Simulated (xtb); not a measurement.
# C2H3BClFS (SMILES C=C(F)B(S)Cl) at GFN1-xTB (ddCOSMO methanol)

Wanted: a structure relaxation of C2H3BClFS. 

Program for the calculation: xtb 6.7.1.

3 further runs of the same task are left out: 3 set aside as unsound or not needed.

## Step 1: Starting point

The species is C2H3BClFS (9 atoms), meant as a singlet with charge 0. As SMILES, `C=C(F)B(S)Cl`. Geometry: optimised at GFN2-xTB. This is one conformer, not always the lowest. The run starts from this shape.

Bond lengths: C1–C2 1.332 Å, C2–F3 1.362 Å, C2–B4 1.563 Å, B4–S5 1.792 Å, B4–Cl6 1.720 Å, C1–H7 1.077 Å, C1–H8 1.074 Å, S5–H9 1.328 Å. Angles: C1–C2–F3 116.8°, C1–C2–B4 126.9°, F3–C2–B4 116.2°, C2–B4–S5 117.9°, C2–B4–Cl6 120.7°, S5–B4–Cl6 121.4°, C2–C1–H7 121.5°, C2–C1–H8 120.4°, B4–S5–H9 97.8°, H7–C1–H8 118.2°.

## Step 2: A structure relaxation at GFN1-xTB (ddCOSMO methanol)

The input, input.sdf:

```

     RDKit          3D

  9  8  0  0  0  0  0  0  0  0999 V2000
   -0.0204   -1.6291   -0.1305 C   0  0  0  0  0  0  0  0  0  0  0  0
    0.2509   -0.5473    0.5978 C   0  0  0  0  0  0  0  0  0  0  0  0
    0.7438   -0.7567    1.8496 F   0  0  0  0  0  0  0  0  0  0  0  0
    0.0642    0.9440    0.1698 B   0  0  0  0  0  0  0  0  0  0  0  0
   -0.5827    1.2714   -1.4693 S   0  0  0  0  0  0  0  0  0  0  0  0
    0.4727    2.2242    1.2435 Cl  0  0  0  0  0  0  0  0  0  0  0  0
    0.1443   -2.6211    0.2542 H   0  0  0  0  0  0  0  0  0  0  0  0
   -0.4102   -1.5294   -1.1260 H   0  0  0  0  0  0  0  0  0  0  0  0
   -0.5740    2.5976   -1.4061 H   0  0  0  0  0  0  0  0  0  0  0  0
  2  1  2  0
  3  2  1  0
  4  2  1  0
  5  4  1  0
  6  4  1  0
  7  1  1  0
  8  1  1  0
  9  5  1  0
M  END
$$$$
```

Command:

```bash
$ xtb input.sdf --gfn 1 --cosmo methanol --pop --norestart -o > run.log
```

Log:

```text
* xtb version 6.7.1
[...]
      * Solvation model:               COSMO
        Solvent                        methanol
[...]
        Solvent mass                       3.2040E+01 g/mol
[...]
          :  # basis functions                  42          :
[...]
          :  # electrons                        34          :
[...]
          :  Hamiltonian                  GFN1-xTB          :
[...]
          :  net charge                          0          :
          :  unpaired electrons                  0          :
[...]
   *** convergence criteria satisfied after 11 iterations ***
[...]
   *** GEOMETRY OPTIMIZATION CONVERGED AFTER 7 ITERATIONS ***
[...]
   *** convergence criteria satisfied after 3 iterations ***
[...]
         ::                     SUMMARY                     ::
         :::::::::::::::::::::::::::::::::::::::::::::::::::::
         :: total energy             -20.412097932896 Eh    ::
         :: total w/o Gsasa/hb       -20.397119756409 Eh    ::
         :: gradient norm              0.000399633913 Eh/a0 ::
         :: HOMO-LUMO gap              3.773856560085 eV    ::
         ::.................................................::
         :: SCC energy               -20.558449920162 Eh    ::
         :: -> electrostatic           0.031588383322 Eh    ::
         :: -> Gsolv                  -0.022290244079 Eh    ::
         ::    -> Gelec               -0.007312067592 Eh    ::
         ::    -> Gsasa               -0.014978176487 Eh    ::
         ::    -> Ghb                  0.000000000000 Eh    ::
         ::    -> Gshift               0.000000000000 Eh    ::
         :: repulsion energy           0.150125189167 Eh    ::
         :: dispersion energy         -0.003773201902 Eh    ::
         :: halogen bond corr.         0.000000000000 Eh    ::
[...]
        17        2.0000           -0.4387229             -11.9383 (HOMO)
        18                         -0.3000362              -8.1644 (LUMO)
[...]
     #   Z sym  total        # sym  WBO       # sym  WBO       # sym  WBO
 ---------------------------------------------------------------------------
     1   6 C    3.994 --     2 C    1.865     7 H    0.974     8 H    0.974
     2   6 C    3.831 --     1 C    1.865     4 B    1.016     3 F    0.911
     3   9 F    1.035 --     2 C    0.911
     4   5 B    3.405 --     5 S    1.292     6 Cl   1.021     2 C    1.016
     5  16 S    2.358 --     4 B    1.292     9 H    0.947
     6  17 Cl   1.129 --     4 B    1.021
     7   1 H    1.001 --     1 C    0.974
     8   1 H    1.002 --     1 C    0.974
     9   1 H    0.978 --     5 S    0.947
 ---------------------------------------------------------------------------
[...]
          | TOTAL ENERGY              -20.412097932896 Eh   |
          | GRADIENT NORM               0.000399633913 Eh/α |
          | HOMO-LUMO GAP               3.773856560085 eV   |
           -------------------------------------------------
[...]
```

Standard error:

```text
normal termination of xtb
```

Run time: 0.67 s. Hardware: 1 thread of Intel Xeon Platinum 8259CL at 2.50GHz (Skylake/Cascade Lake), shared host.

The path in brief:

| step | energy from the first frame kept (eV) |
| --- | --- |
| 0 | 0.0000 |
| 1 | -0.0292 |
| 2 | -0.0433 |
| 3 | -0.0440 |
| 4 | -0.0440 |
| 5 | -0.0442 |
| 6 | -0.0442 |

After the run. Bond lengths: C1–C2 1.328 Å, C2–F3 1.358 Å, C2–B4 1.554 Å, B4–S5 1.764 Å, B4–Cl6 1.774 Å, C1–H7 1.080 Å, C1–H8 1.079 Å, S5–H9 1.317 Å. Angles: C1–C2–F3 116.8°, C1–C2–B4 128.5°, F3–C2–B4 114.7°, C2–B4–S5 119.5°, C2–B4–Cl6 118.0°, S5–B4–Cl6 122.5°, C2–C1–H7 122.3°, C2–C1–H8 120.3°, B4–S5–H9 98.9°, H7–C1–H8 117.4°.

## Step 3: What came out

Level: GFN1-xTB (ddCOSMO methanol).

| quantity | value |
| --- | --- |
| total energy at the end | -20.41210 Eh |
| dipole moment | 3.56 D |
| HOMO energy | -11.94 eV |
| LUMO energy | -8.16 eV |
| HOMO–LUMO gap | 3.77 eV |
| dispersion energy | -9.91 kJ/mol |
| solvent term in the energy | -58.5 kJ/mol |

In words: At the final geometry: Bond lengths: C1–C2 1.328 Å, C2–F3 1.358 Å, C2–B4 1.554 Å, B4–S5 1.764 Å, B4–Cl6 1.774 Å, C1–H7 1.080 Å, C1–H8 1.079 Å, S5–H9 1.317 Å. Angles: C1–C2–F3 116.8°, C1–C2–B4 128.5°, F3–C2–B4 114.7°, C2–B4–S5 119.5°, C2–B4–Cl6 118.0°, S5–B4–Cl6 122.5°, C2–C1–H7 122.3°, C2–C1–H8 120.3°, B4–S5–H9 98.9°, H7–C1–H8 117.4°. The optimisation took 7 steps and changed the energy by -0.044 eV. Mulliken charges run from -0.29 on F3 to +0.31 on B4.
